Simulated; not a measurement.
# Gd2Sn2O7 (Fd-3m): which magnetic order lies lowest

An exercise on one series of results from a longer session: the logs are not shown, and one member is left open.

Program: an electronic-structure code. Level of theory: DFT PBE, scalar-relativistic, plane waves, PAW. These are calculated values, not measurements.

### The starting structure

Symmetry: Fd-3m, No. 227, cubic system. Conventional cell: a = 10.576 Å, b = 10.576 Å, c = 10.576 Å, α = 90.00°, β = 90.00°, γ = 90.00°. Gd (site symmetry -3m) is surrounded by 8 O at 2.29 to 2.54 Å. Around Sn (site symmetry -3m) lie 6 O at 2.08 Å. O (site symmetry -43m) is surrounded by 4 Gd at 2.29 Å. Around O (site symmetry 2mm) lie 2 Sn at 2.08 Å and 2 Gd at 2.54 Å.

As a file:

```cif
data_structure
_symmetry_space_group_name_H-M 'Fd-3m:1'
_symmetry_Int_Tables_number 227
_cell_length_a 10.5759
_cell_length_b 10.5759
_cell_length_c 10.5759
_cell_angle_alpha 90.000
_cell_angle_beta 90.000
_cell_angle_gamma 90.000
_cell_volume 1182.89
loop_
_atom_site_label
_atom_site_type_symbol
_atom_site_symmetry_multiplicity
_atom_site_Wyckoff_symbol
_atom_site_fract_x
_atom_site_fract_y
_atom_site_fract_z
_atom_site_occupancy
Gd1 Gd 16 c 0.12500 0.12500 0.12500 1
Sn1 Sn 16 d 0.12500 0.62500 0.12500 1
O1 O 8 a 0.50000 0.00000 0.50000 1
O2 O 48 f 0.00000 0.00000 0.28806 1
```

This cell comes from an earlier session at PBE: 13.442 Å³/atom at 0.01 GPa, on a 4×4×4 mesh.

The first run:

Contents of input.yaml:

```yaml
crystal:
  lattice:
    - [0.0, 5.2879261687, 5.2879261687]
    - [5.2879261687, 0.0, 5.2879261687]
    - [5.2879261687, 5.2879261687, 0.0]
  atoms:
    - { symbol: Gd, position: [0.625, 0.625, 0.625], spin: 7.0 }
    - { symbol: Gd, position: [0.125, 0.625, 0.625], spin: 7.0 }
    - { symbol: Gd, position: [0.625, 0.625, 0.125], spin: 7.0 }
    - { symbol: Gd, position: [0.625, 0.125, 0.625], spin: -7.0 }
    - { symbol: Sn, position: [0.125, 0.125, 0.125] }
    - { symbol: Sn, position: [0.625, 0.125, 0.125] }
    - { symbol: Sn, position: [0.125, 0.125, 0.625] }
    - { symbol: Sn, position: [0.125, 0.625, 0.125] }
    - { symbol: O, position: [0.5, 0.5, 0.5] }
    - { symbol: O, position: [0.75, 0.75, 0.75] }
    - { symbol: O, position: [0.7880627019, 0.7880627019, 0.2119372981] }
    - { symbol: O, position: [0.0380627019, 0.0380627019, 0.4619372981] }
    - { symbol: O, position: [0.2119372981, 0.7880627019, 0.2119372981] }
    - { symbol: O, position: [0.2119372981, 0.7880627019, 0.7880627019] }
    - { symbol: O, position: [0.7880627019, 0.2119372981, 0.2119372981] }
    - { symbol: O, position: [0.7880627019, 0.2119372981, 0.7880627019] }
    - { symbol: O, position: [0.2119372981, 0.2119372981, 0.7880627019] }
    - { symbol: O, position: [0.4619372981, 0.0380627019, 0.0380627019] }
    - { symbol: O, position: [0.0380627019, 0.4619372981, 0.4619372981] }
    - { symbol: O, position: [0.4619372981, 0.4619372981, 0.0380627019] }
    - { symbol: O, position: [0.4619372981, 0.0380627019, 0.4619372981] }
    - { symbol: O, position: [0.0380627019, 0.4619372981, 0.0380627019] }
basis:
  ecutwfc: 420
  ecutrho_ratio: 4
kpoints:
  mp_grid: { grid: [4, 4, 4] }
hamiltonian:
  xc: pbe
scf:
  occupations: { method: gaussian, width: 0.05 }
  lower_state_search: "off"
output:
  forces: true
  stress: true
  eigenvalues: true
  populations: true
magnetization:
  spin_polarized: true
```

On the command line:

```bash
$ dft run input.yaml --threads 4 --pin off --max-ram 10240MiB --backend cpu --events-out ev --progress --plain --runs-dir out
```

Steps of the session up to this table: Ferrimagnetic, in the cell as typed; Antiferromagnetic, in the cell as typed; No spin polarisation.

One table of the session follows, with a row left open; its other results are not shown here.

| order | above the lowest (meV/atom) | gap on the mesh (eV) |
| --- | --- | --- |
| ferromagnetic | 0.8 | 2.68 |
| ferrimagnetic, in the cell as typed | 0.2 | 2.70 |
| antiferromagnetic, in the cell as typed | ? | ? |
| no spin polarisation | 1459.1 | 0.00 |

Q: Estimate the row for antiferromagnetic, in the cell as typed from the others.

The run gave: above the lowest (meV/atom): 0.0; gap on the mesh (eV): 2.73. In the column «above the lowest (meV/atom)» it is the lowest.

The first row is the run of the earlier session that started with parallel moments (-3154.1312 eV/atom).

The work goes on in this order: antiferromagnetic, in the cell as typed, the lowest.

To keep in mind: Only these orders were tried, at zero temperature; the one found in experiment may not be among them.

Wall times with 22 atoms in the input, where recorded: PBE single point (3 runs), 11 to 70 s each; PBE cell relaxation (2 runs), 72 s to 2 min each. They ran on 4 threads of Arm Neoverse V2. This isn't a like-for-like benchmark. The hosts were shared with other jobs. The program was a development build.
